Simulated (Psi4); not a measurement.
# WO3 (SMILES [O]=[W](=[O])=[O]): B3LYP/def2-SVPD (core potential)

Aim: the vertical singlet–triplet gap of WO3 at B3LYP/def2-SVPD (core potential), from 2 runs. 

Program for the calculation: Psi4 1.11.

1 further run of the same task is left out (set aside as unsound or not needed).

### Step 1. Starting point

WO3 has 4 atoms, charge 0, and is taken as a singlet. SMILES: `[O]=[W](=[O])=[O]`. The coordinates come from a PBE0-D4/def2-TZVP relaxation.

Bond lengths: O1–W2 1.716 Å, W2–O3 1.716 Å, W2–O4 1.716 Å. Angles: O1–W2–O3 107.5°, O1–W2–O4 107.5°, O3–W2–O4 107.5°.

### Step 2. The energy at B3LYP/def2-SVPD (core potential)

Input file input.in:

```
memory 1600 mb

molecule {
  0 1
  O
  W 1 1.715504
  O 2 1.715513 1 107.4768
  O 2 1.715576 1 107.47451 3 -115.41534
  units angstrom
  symmetry c1
  no_reorient
  no_com
}

set {
  basis def2-SVPD
  reference rks
  puream true
  e_convergence 1e-09
  d_convergence 1e-08
  scf_type pk
  dft_radial_points 99
  dft_spherical_points 590
}

e_tot, wfn = energy('b3lyp', return_wfn=True)
oeprop(wfn, 'QUADRUPOLE', 'LOWDIN_CHARGES', 'WIBERG_LOWDIN_INDICES')
```

Launch:

```bash
$ psi4 input.in input.out -n 1
```

input.out:

```text
[...]
    !!!  WARNING: ECP capability is in beta. Please check occupations closely.  !!!
[...]
  Running in c1 symmetry.
[...]
  Nuclear repulsion =  140.368912315718376
[...]
  Multiplicity = 1
[...]
  Nalpha       = 19
  Nbeta        = 19
[...]
    Number of basis functions: 104
[...]
   @RKS iter   1:  -291.36889604590095    1.15416e-01   1.68293e-02 DIIS/ADIIS
[...]
   @RKS iter  14:  -292.69205153775550   -4.32010e-12   4.87614e-09 DIIS
[...]
    Orbital Energies [Eh]
    ---------------------
    Doubly Occupied:
       1A    -19.169140     2A    -19.169136     3A    -19.169128
       4A     -3.084893     5A     -1.741587     6A     -1.741578
       7A     -1.737475     8A     -0.935453     9A     -0.914999
      10A     -0.914990    11A     -0.444558    12A     -0.444554
      13A     -0.422687    14A     -0.421373    15A     -0.421358
      16A     -0.363658    17A     -0.332333    18A     -0.332332
      19A     -0.324332
[...]
  @RKS Final Energy:  -292.69205153775550
   => Energetics <=
    Nuclear Repulsion Energy =            140.3689123157183758
    One-Electron Energy =                -702.6282404172227416
    Two-Electron Energy =                 296.5712106720959014
    DFT Exchange-Correlation Energy =     -27.0039341083470177
    Empirical Dispersion Energy =           0.0000000000000000
    VV10 Nonlocal Energy =                  0.0000000000000000
    Total Energy =                       -292.6920515377555034
[...]
 Multipole Moments:
 ------------------------------------------------------------------------------------
     Multipole            Electronic (a.u.)      Nuclear  (a.u.)        Total (a.u.)
 ------------------------------------------------------------------------------------
 L = 1.  Multiply by 2.5417464519 to convert [e a0] to [Debye]
 Dipole X            :         16.7707007          -15.0251265            1.7455742
 Dipole Y            :         10.5978809           -9.4948555            1.1030253
 Dipole Z            :          7.7740405           -6.9649381            0.8091023
 Magnitude           :                                                    2.2177332
 L = 2.  Multiply by 1.3450342976 to convert [e a0^2] to [Debye ang]
 Quadrupole XX       :        -83.7666853           55.2121521          -28.5545333
 Quadrupole XY       :         37.2605949          -34.2037465            3.0568484
[...]
```

Run time: 16 s. Hardware: 1 thread of Intel Xeon 6975P-C (Granite Rapids), shared host; peak memory 0.64 GiB.

### Step 3. The triplet: energy and forces at UB3LYP/def2-SVPD (core potential)

Input file input.dat:

```
memory 1600 mb

molecule geom {
  0 3
  O     -0.44880995     0.50115537     2.93852412
  W     -0.69239565    -0.53611530    -0.12321014
  O      2.02521949    -2.16052388    -0.81995217
  O     -0.77894511     2.08153333    -2.03391223
  units au
  symmetry c1
  no_reorient
  no_com
}

set globals {
  reference uks
  puream true
  e_convergence 1e-09
  d_convergence 1e-08
  scf_type pk
  dft_radial_points 99
  dft_spherical_points 590
  maxiter 100
}

E, wfn = gradient("b3lyp/def2-SVPD", return_wfn=True)
oeprop(wfn, "MAYER_INDICES", "LOWDIN_CHARGES", "DIPOLE")
```

Launch:

```bash
$ psi4 input.dat output.dat -n 1
```

output.dat:

```text
[...]
    !!!  WARNING: ECP capability is in beta. Please check occupations closely.  !!!
[...]
  Running in c1 symmetry.
[...]
  Nuclear repulsion =  140.368928882041814
[...]
  Multiplicity = 3
[...]
  Nalpha       = 20
  Nbeta        = 18
[...]
    Number of basis functions: 104
[...]
   @UKS iter   1:  -291.77489681093533   -2.38340e-01   1.34411e-02 ADIIS/DIIS
[...]
   @UKS iter  40:  -292.61566407182301   -8.41283e-12   4.62528e-09 DIIS
[...]
   @S^2 Observed:                2.027041648E+00
[...]
    Orbital Energies [Eh]
    ---------------------
    Alpha Occupied:
       1A    -19.218161     2A    -19.217961     3A    -19.217952
       4A     -3.086567     5A     -1.750117     6A     -1.750101
       7A     -1.732697     8A     -0.987157     9A     -0.965521
      10A     -0.965378    11A     -0.491362    12A     -0.491264
      13A     -0.457309    14A     -0.451577    15A     -0.451504
      16A     -0.403268    17A     -0.399019    18A     -0.384334
      19A     -0.384264    20A     -0.251040
    Alpha Virtual:
      21A     -0.095335    22A     -0.095309    23A     -0.033589
      24A     -0.015256    25A     -0.015224    26A      0.023155
[...]
  @UKS Final Energy:  -292.61566407182301
   => Energetics <=
    Nuclear Repulsion Energy =            140.3689288820418142
    One-Electron Energy =                -701.5824912274891858
    Two-Electron Energy =                 295.5645003026408517
    DFT Exchange-Correlation Energy =     -26.9666020290164781
    Empirical Dispersion Energy =           0.0000000000000000
    VV10 Nonlocal Energy =                  0.0000000000000000
    Total Energy =                       -292.6156640718230051
[...]
  -Total Gradient:
     Atom            X                  Y                   Z
    ------   -----------------  -----------------  -----------------
       1       -0.000265441736    -0.016397002637    -0.056676615097
       2        0.040960758878     0.029080573102     0.006361012933
       3       -0.046646137021     0.033513828114     0.013730965083
       4        0.005953962565    -0.046137774271     0.036610439403
[...]
 Multipole Moments:
 ------------------------------------------------------------------------------------
     Multipole            Electronic (a.u.)      Nuclear  (a.u.)        Total (a.u.)
 ------------------------------------------------------------------------------------
 L = 1.  Multiply by 2.5417464519 to convert [e a0] to [Debye]
 Dipole X            :          2.5484983           -3.3138237           -0.7653253
 Dipole Y            :          3.5890031           -4.1282956           -0.5392926
 Dipole Z            :          0.9257094           -1.0476642           -0.1219548
 Magnitude           :                                                    0.9441569
[...]
```

Wall time 55 s (1 thread of Intel Xeon 6975P-C (Granite Rapids), shared host); peak memory 0.65 GiB.

### Step 4. Outcome

Level: B3LYP/def2-SVPD (core potential).

| quantity | value |
| --- | --- |
| singlet: total energy | -292.69205 Eh |
| singlet: dipole moment | 5.64 D |
| singlet: HOMO energy | -8.83 eV |
| singlet: LUMO energy | -5.25 eV |
| singlet: HOMO–LUMO gap | 3.58 eV |
| triplet: total energy | -292.61566 Eh |
| triplet: dipole moment | 2.40 D |
| triplet: HOMO energy (highest over α and β) | -6.83 eV |
| triplet: ⟨S²⟩ | 2.027 |
| triplet: largest force on an atom | 3.044 eV/Å |
| vertical energy of the triplet above the singlet | 2.079 eV |

What this shows: At this shape the triplet lies 2.08 eV (48 kcal/mol) above the singlet.
